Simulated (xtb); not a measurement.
# doublet InNH3SBr+ at GFN2-xTB


Program for the calculation: xtb 6.7.1.

6 further runs of the same task are left out: 1 that didn't finish, 5 set aside as unsound or not needed.

## Step 1: The system as given

The species is InNH3SBr+ (7 atoms), meant as a doublet with charge +1. SMILES of the parent species: `[NH2][In]([SH])[Br]`. Geometry: a GFN2-xTB relaxation, a rough one for these elements and not checked as a minimum. This is one conformer, not always the lowest. That shape belongs to the parent species and isn't relaxed for this state.

Bond lengths: N1–In2 2.057 Å, In2–S3 2.422 Å, In2–Br4 2.489 Å, N1–H5 1.016 Å, N1–H6 1.016 Å, S3–H7 1.330 Å. Angles: N1–In2–S3 125.3°, N1–In2–Br4 117.1°, S3–In2–Br4 117.0°, In2–N1–H5 112.0°, In2–N1–H6 112.7°, In2–S3–H7 91.6°, H5–N1–H6 107.3°.

## Step 2: The energy at GFN2-xTB

input.xyz

```xyz
7

N     -1.00909     1.47619     0.07090
In     0.10196    -0.23653    -0.17700
S      1.97424    -0.90092     1.20788
Br    -0.27530    -1.53871    -2.26486
H     -1.08728     1.74107     1.04853
H     -1.95300     1.38857    -0.29567
H      2.24846    -1.92966     0.41023
```

Run with:

```
xtb input.xyz --chrg 1 -u 1 --scc --json > input.out
```

The log of the run:

```text
* xtb version 6.7.1
[...]
          :  # basis functions                  37          :
[...]
          :  # electrons                        23          :
[...]
          :  Hamiltonian                  GFN2-xTB          :
[...]
          :  net charge                          1          :
          :  unpaired electrons                  1          :
[...]
   *** convergence criteria satisfied after 42 iterations ***
[...]
         ::                     SUMMARY                     ::
         :::::::::::::::::::::::::::::::::::::::::::::::::::::
         :: total energy             -12.556301332908 Eh    ::
         :: gradient norm              0.018803342656 Eh/a0 ::
         :: HOMO-LUMO gap              2.864721640142 eV    ::
         ::.................................................::
         :: SCC energy               -12.612787741215 Eh    ::
         :: -> isotropic ES            0.112646441030 Eh    ::
         :: -> anisotropic ES         -0.003588629706 Eh    ::
         :: -> anisotropic XC          0.004304519151 Eh    ::
         :: -> dispersion             -0.004269854310 Eh    ::
         :: repulsion energy           0.056486408308 Eh    ::
         :: add. restraining           0.000000000000 Eh    ::
         :: total charge               1.000000000000 e     ::
         :::::::::::::::::::::::::::::::::::::::::::::::::::::
[...]
        12        1.4787           -0.6160298             -16.7630 (HOMO)
        13                         -0.5107532             -13.8983 (LUMO)
[...]
     #   Z          covCN         q      C6AA      α(0)
     1   7 N        2.520    -0.284    27.369     7.769
     2  49 In       2.483     0.346   273.009    31.624
     3  16 S        1.779     0.145   135.238    19.574
     4  35 Br       0.811     0.069   182.792    21.798
     5   1 H        0.868     0.246     0.900     1.486
     6   1 H        0.867     0.248     0.891     1.478
     7   1 H        0.923     0.230     0.959     1.531
[...]
     #   Z sym  total        # sym  WBO       # sym  WBO       # sym  WBO
 ---------------------------------------------------------------------------
     1   7 N    3.101 --     5 H    0.897     2 In   0.894     6 H    0.893
                             4 Br   0.231     3 S    0.184
     2  49 In   2.731 --     4 Br   0.913     1 N    0.894     3 S    0.792
     3  16 S    2.109 --     7 H    0.892     2 In   0.792     4 Br   0.236
                             1 N    0.184
     4  35 Br   1.385 --     2 In   0.913     3 S    0.236     1 N    0.231
     5   1 H    0.940 --     1 N    0.897
     6   1 H    0.938 --     1 N    0.893
     7   1 H    0.947 --     3 S    0.892
 ---------------------------------------------------------------------------
[...]
molecular dipole:
                 x           y           z       tot (Debye)
 q only:        0.673      -0.776       0.409
   full:        0.525      -0.693       0.719       2.868
molecular quadrupole (traceless):
[...]
          | TOTAL ENERGY              -12.556301332908 Eh   |
          | GRADIENT NORM               0.018803342656 Eh/α |
          | HOMO-LUMO GAP               2.864721640142 eV   |
           -------------------------------------------------
[...]
```

Standard error:

```text
normal termination of xtb
```

Wall time 0.073 s (1 thread of AMD EPYC 7R43 (Zen 3), shared host).

## Step 3: A single-point energy at GFN2-xTB (ddCOSMO ether)

struc.xyz

```xyz
7

N     -1.00909     1.47619     0.07090
In     0.10196    -0.23653    -0.17700
S      1.97424    -0.90092     1.20788
Br    -0.27530    -1.53871    -2.26486
H     -1.08728     1.74107     1.04853
H     -1.95300     1.38857    -0.29567
H      2.24846    -1.92966     0.41023
```

Run with:

```
xtb struc.xyz --cosmo ether --chrg 1 --uhf 1 --gfn 2 --scc --json | tee out.txt
```

The log of the run:

```text
* xtb version 6.7.1
[...]
      * Solvation model:               COSMO
        Solvent                        ether
[...]
        Solvent mass                       7.4120E+01 g/mol
[...]
          :  # basis functions                  37          :
[...]
          :  # electrons                        23          :
[...]
          :  Hamiltonian                  GFN2-xTB          :
[...]
          :  net charge                          1          :
          :  unpaired electrons                  1          :
[...]
   *** convergence criteria satisfied after 47 iterations ***
[...]
         ::                     SUMMARY                     ::
         :::::::::::::::::::::::::::::::::::::::::::::::::::::
         :: total energy             -12.649225067193 Eh    ::
         :: total w/o Gsasa/hb       -12.628725440201 Eh    ::
         :: gradient norm              0.018877973237 Eh/a0 ::
         :: HOMO-LUMO gap              2.886155342873 eV    ::
         ::.................................................::
         :: SCC energy               -12.705711475500 Eh    ::
         :: -> isotropic ES            0.121463364132 Eh    ::
         :: -> anisotropic ES         -0.005121822862 Eh    ::
         :: -> anisotropic XC          0.005031382107 Eh    ::
         :: -> dispersion             -0.004237162334 Eh    ::
         :: -> Gsolv                  -0.095317054013 Eh    ::
         ::    -> Gelec               -0.074817427021 Eh    ::
         ::    -> Gsasa               -0.020499626991 Eh    ::
         ::    -> Ghb                  0.000000000000 Eh    ::
         ::    -> Gshift               0.000000000000 Eh    ::
[...]
        12        1.4674           -0.4826796             -13.1344 (HOMO)
        13                         -0.3766154             -10.2482 (LUMO)
[...]
     #   Z          covCN         q      C6AA      α(0)
     1   7 N        2.520    -0.290    27.525     7.791
     2  49 In       2.483     0.398   270.764    31.494
     3  16 S        1.779     0.156   134.811    19.543
     4  35 Br       0.811    -0.044   185.890    21.982
     5   1 H        0.868     0.257     0.857     1.450
     6   1 H        0.867     0.255     0.864     1.455
     7   1 H        0.923     0.269     0.809     1.407
[...]
     #   Z sym  total        # sym  WBO       # sym  WBO       # sym  WBO
 ---------------------------------------------------------------------------
     1   7 N    3.070 --     5 H    0.893     6 H    0.890     2 In   0.879
                             4 Br   0.217     3 S    0.189
     2  49 In   2.657 --     1 N    0.879     4 Br   0.867     3 S    0.782
     3  16 S    2.079 --     7 H    0.873     2 In   0.782     4 Br   0.230
                             1 N    0.189
     4  35 Br   1.318 --     2 In   0.867     3 S    0.230     1 N    0.217
     5   1 H    0.934 --     1 N    0.893
     6   1 H    0.934 --     1 N    0.890
     7   1 H    0.927 --     3 S    0.873
 ---------------------------------------------------------------------------
[...]
molecular dipole:
                 x           y           z       tot (Debye)
 q only:        0.910      -0.592       0.948
   full:        0.695      -0.559       1.098       3.595
molecular quadrupole (traceless):
[...]
          | TOTAL ENERGY              -12.649225067193 Eh   |
          | GRADIENT NORM               0.018877973237 Eh/α |
          | HOMO-LUMO GAP               2.886155342873 eV   |
           -------------------------------------------------
[...]
```

Standard error:

```text
normal termination of xtb
```

It took 0.26 s on 1 thread of AMD EPYC 7R43 (Zen 3), shared host.

## Step 4: Summary of results

Level: GFN2-xTB.

| quantity | value |
| --- | --- |
| gas phase: total energy | -12.55630 Eh |
| gas phase: HOMO energy (partly filled) | -16.76 eV |
| gas phase: LUMO energy | -13.90 eV |
| gas phase: dispersion energy | -11.21 kJ/mol |
| gas phase: mean polarisability (D4 model) | 85.3 bohr³ |
| ddCOSMO, ether: total energy | -12.64923 Eh |
| ddCOSMO, ether: HOMO energy (partly filled) | -13.13 eV |
| ddCOSMO, ether: LUMO energy | -10.25 eV |
| ddCOSMO, ether: dispersion energy | -11.12 kJ/mol |
| ddCOSMO, ether: solvent term in the energy | -250.3 kJ/mol |
| ddCOSMO, ether: mean polarisability (D4 model) | 85.1 bohr³ |
| energy change from gas to solvent at fixed shape | -2.529 eV |

In words: The solvent model (ddCOSMO, ether) lowers the energy by 2.53 eV (−58 kcal/mol) at the same shape. 
